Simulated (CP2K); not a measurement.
**GFN0-xTB run of CH2B2F2 (SMILES FB1CB1F)**

Aim: the energy difference between two shapes of CH2B2F2 at GFN0-xTB, from 2 runs. 

The results are computed with CP2K 2026.2.

3 further runs of the same task are left out: 3 set aside as unsound or not needed.

### Step 1. The structure to begin with

The species is CH2B2F2 (7 atoms), meant as a singlet with charge 0. As SMILES, `FB1CB1F`. The coordinates come from a GFN2-xTB relaxation.

Bond lengths: F1–B2 1.321 Å, B2–C3 1.588 Å, B2–B4 1.530 Å, C3–B4 1.581 Å, B4–F5 1.322 Å, C3–H6 1.083 Å, C3–H7 1.084 Å. Some angles: F1–B2–C3 125.2°, F1–B2–B4 157.3°, C3–B2–B4 60.9°, B2–C3–B4 57.7°, B2–B4–C3 61.4°, B2–B4–F5 156.0°, C3–B4–F5 125.4°, B2–C3–H6 138.2°, B2–C3–H7 106.5°, B4–C3–H6 107.9°.

### Step 2. Energy and forces at GFN0-xTB

molecule.xyz

```xyz
7

F     -0.698830    -2.084150     0.404230
B     -0.677590    -0.794880     0.117380
C      0.578300     0.161370     0.292590
B     -0.565120     0.454470    -0.759370
F     -0.905130     1.651170    -1.206730
H      0.820440     1.093190     0.788970
H      1.447930    -0.481160     0.362930
```

job.inp

```
&GLOBAL
  PROJECT_NAME job
  RUN_TYPE ENERGY_FORCE
  PRINT_LEVEL MEDIUM
&END GLOBAL

&FORCE_EVAL
  METHOD QS
  &DFT
    &QS
      METHOD XTB
      EPS_DEFAULT 1.0E-10
      &XTB
        GFN_TYPE 0
        CHECK_ATOMIC_CHARGES F
      &END XTB
    &END QS
    ! no periodic images
    &POISSON
      PERIODIC NONE
      POISSON_SOLVER ANALYTIC
    &END POISSON
    ! SCF settings
    &SCF
      SCF_GUESS ATOMIC
      EPS_SCF 1.0E-06
      MAX_SCF 150
      ADDED_MOS 2
      &DIAGONALIZATION
        ALGORITHM STANDARD
      &END DIAGONALIZATION
      &MIXING
        METHOD DIRECT_P_MIXING
        ALPHA 0.4
      &END MIXING
      &SMEAR ON
        METHOD FERMI_DIRAC
        ELECTRONIC_TEMPERATURE [K] 300
      &END SMEAR
    &END SCF
    ! extra output
    &PRINT
      &MOMENTS
        PERIODIC F
        REFERENCE COM
        MAX_MOMENT 1
      &END MOMENTS
      &MO ON
        ENERGIES T
        OCCUPATION_NUMBERS T
        NDIGITS 6
        &EACH
          QS_SCF 0
        &END EACH
        ADD_LAST NUMERIC
      &END MO
      &HIRSHFELD OFF
      &END HIRSHFELD
    &END PRINT
  &END DFT
  &SUBSYS
    &CELL
      ABC 10.4 11.7 10
      PERIODIC NONE
    &END CELL
    &TOPOLOGY
      COORD_FILE_NAME molecule.xyz
      COORD_FILE_FORMAT XYZ
      &CENTER_COORDINATES
      &END CENTER_COORDINATES
    &END TOPOLOGY
  &END SUBSYS
  &PRINT
    &FORCES ON
    &END FORCES
  &END PRINT
&END FORCE_EVAL
```

Command:

```
$ OMP_NUM_THREADS=1 cp2k.psmp job.inp > job.out
```

Standard output:

```text
CP2K| version string:                                       CP2K version 2026.2
[...]
 GLOBAL| Method name                                                        CP2K
[...]
 GLOBAL| Run type                                                   ENERGY_FORCE
[...]
                             - Atoms:                                          7
[...]
                             - Spherical basis functions:                     24
[...]
 Number of electrons:                                                         26
[...]
  Fermi energy:                                                -0.31014508967267
[...]
 TB_DIPOLE| Moment [Debye]         -2.74333181      -0.82019073      -1.41803222
 TB_DIPOLE| Derivative [a.u.]       0.00000000       0.00000000       0.00000000
[...]
 ENERGY| Total FORCE_EVAL ( QS ) energy [hartree]            -13.577815096184795
 FORCES| Atomic forces [hartree/bohr]
 FORCES|   Atom     x               y               z               |f|
 FORCES|      1 -4.72753687E-04 -1.89024521E-02  4.55891472E-03   1.94501901E-02
 FORCES|      2 -9.49780245E-03  3.36792116E-02 -1.54382049E-02   3.82470354E-02
 FORCES|      3  1.94924348E-02  4.91257460E-03  1.02359327E-02   2.25579858E-02
 FORCES|      4 -3.08598717E-03 -3.68871270E-02  8.38853528E-03   3.79545910E-02
 FORCES|      5 -4.72193917E-03  1.73827198E-02 -6.83530469E-03   1.92659557E-02
 FORCES|      6 -2.55849448E-03 -1.91841671E-03  4.13775555E-03   5.22945864E-03
 FORCES|      7  8.44542163E-04  1.73348980E-03 -5.04762867E-03   5.40340573E-03
 FORCES| Sum     1.10588622E-16 -1.88651178E-16 -1.16226473E-16
 FORCES| Total atomic force                                       2.47644308E-16
[...]
```

Run time: 0.38 s. Hardware: 1 thread of Arm Neoverse N1, shared host; peak memory 0.14 GiB.

### Step 3. The distorted shape

molecule.xyz

```xyz
7

F     -0.634980    -2.061034     0.405128
B     -0.733675    -0.827576     0.060200
C      0.535241     0.210813     0.256074
B     -0.499371     0.503658    -0.742227
F     -0.985301     1.661458    -1.123452
H      0.823003     1.082599     0.745890
H      1.463293    -0.526938     0.388944
```

run.inp

```
&force_eval
 method Quickstep
 &dft
  &qs
   method XTB
   eps_default 1.0E-10
   &xtb
    gfn_type 0
    check_atomic_charges F
   &end xtb
  &end qs
  # cluster boundary conditions
  &poisson
   periodic NONE
   poisson_solver ANALYTIC
  &end poisson
  # SCF settings
  &scf
   scf_guess ATOMIC
   eps_scf 1.0E-06
   max_scf 150
   added_mos 2
   &diagonalization
    algorithm STANDARD
   &end diagonalization
   &mixing
    method DIRECT_P_MIXING
    alpha 0.4
   &end mixing
   &smear ON
    method FERMI_DIRAC
    electronic_temperature [K] 300
   &end smear
  &end scf
  &print
   &moments
    periodic F
    reference COM
    max_moment 1
   &end moments
   &mo ON
    energies T
    occupation_numbers T
    ndigits 6
    &each
     qs_scf 0
    &end each
    add_last NUMERIC
   &end mo
   &hirshfeld OFF
   &end hirshfeld
  &end print
 &end dft
 # atoms, cell and kinds
 &subsys
  &cell
   abc 10.4 11.7 9.9
   periodic NONE
  &end cell
  &topology
   coord_file_name molecule.xyz
   coord_file_format XYZ
   &center_coordinates
   &end center_coordinates
  &end topology
 &end subsys
 &print
  &forces ON
  &end forces
 &end print
&end force_eval

&global
 project run
 run_type ENERGY_FORCE
 print_level MEDIUM
&end global
```

Command:

```
$ OMP_NUM_THREADS=1 cp2k.psmp -i run.inp > run.out 2>&1
```

Standard output:

```text
CP2K| version string:                                       CP2K version 2026.2
[...]
 GLOBAL| Method name                                                        CP2K
[...]
 GLOBAL| Run type                                                   ENERGY_FORCE
[...]
                             - Atoms:                                          7
[...]
                             - Spherical basis functions:                     24
[...]
 Number of electrons:                                                         26
[...]
  Fermi energy:                                                -0.30152192545211
[...]
 TB_DIPOLE| Moment [Debye]         -2.46192893      -1.45880911      -1.26681838
 TB_DIPOLE| Derivative [a.u.]       0.00000000       0.00000000       0.00000000
[...]
 ENERGY| Total FORCE_EVAL ( QS ) energy [hartree]            -13.557639178379720
 FORCES| Atomic forces [hartree/bohr]
 FORCES|   Atom     x               y               z               |f|
 FORCES|      1  1.68995925E-03 -4.43652524E-02  1.40944816E-02   4.65809617E-02
 FORCES|      2 -1.20492072E-03  7.55453963E-02 -3.51119051E-02   8.33150924E-02
 FORCES|      3  7.48347433E-02 -5.68178100E-02  3.56398177E-02   1.00492283E-01
 FORCES|      4 -3.51406571E-02 -6.16990509E-02 -1.38636404E-02   7.23452776E-02
 FORCES|      5 -1.12896884E-02  3.05584352E-02 -9.50671534E-03   3.39360083E-02
 FORCES|      6  1.02446672E-02  2.74448248E-02  2.18905162E-02   3.65700193E-02
 FORCES|      7 -3.91341036E-02  2.93334570E-02 -1.31425546E-02   5.06424378E-02
 FORCES| Sum    -1.52655666E-16  1.80411242E-16  5.55111512E-17
 FORCES| Total atomic force                                       2.42762139E-16
[...]
```

Wall time 0.4 s (1 thread of Arm Neoverse N1, shared host); peak memory 0.14 GiB.

### Step 4. Summary of results

At GFN0-xTB:

```
                                                  quantity         value
                                 first shape: total energy  -13.57782 Eh
    first shape: dipole moment (from atomic charges alone)        3.20 D
                                  first shape: HOMO energy     -10.05 eV
                                  first shape: LUMO energy      -7.54 eV
                                first shape: HOMO–LUMO gap       2.51 eV
                            first shape: dispersion energy  -3.15 kJ/mol
                     first shape: largest force on an atom    1.967 eV/Å
                             distorted shape: total energy  -13.55764 Eh
distorted shape: dipole moment (from atomic charges alone)        3.13 D
                              distorted shape: HOMO energy      -9.83 eV
                              distorted shape: LUMO energy      -7.31 eV
                            distorted shape: HOMO–LUMO gap       2.52 eV
                        distorted shape: dispersion energy  -3.16 kJ/mol
                 distorted shape: largest force on an atom    5.168 eV/Å
                    energy change with the atoms displaced      0.549 eV
```

In words: With the atoms displaced the energy rises by 0.55 eV (53.0 kJ/mol). The first shape isn't relaxed at this level, so the change isn't measured from a minimum. The largest force (first shape) is 1.97 eV/Å: the shape isn't a stationary point for this species at this level. The dipole (first shape) comes from point charges on the atoms alone, without atomic dipoles, so it is partial. The dipole (distorted shape) comes from point charges on the atoms alone, without atomic dipoles, so it is partial.
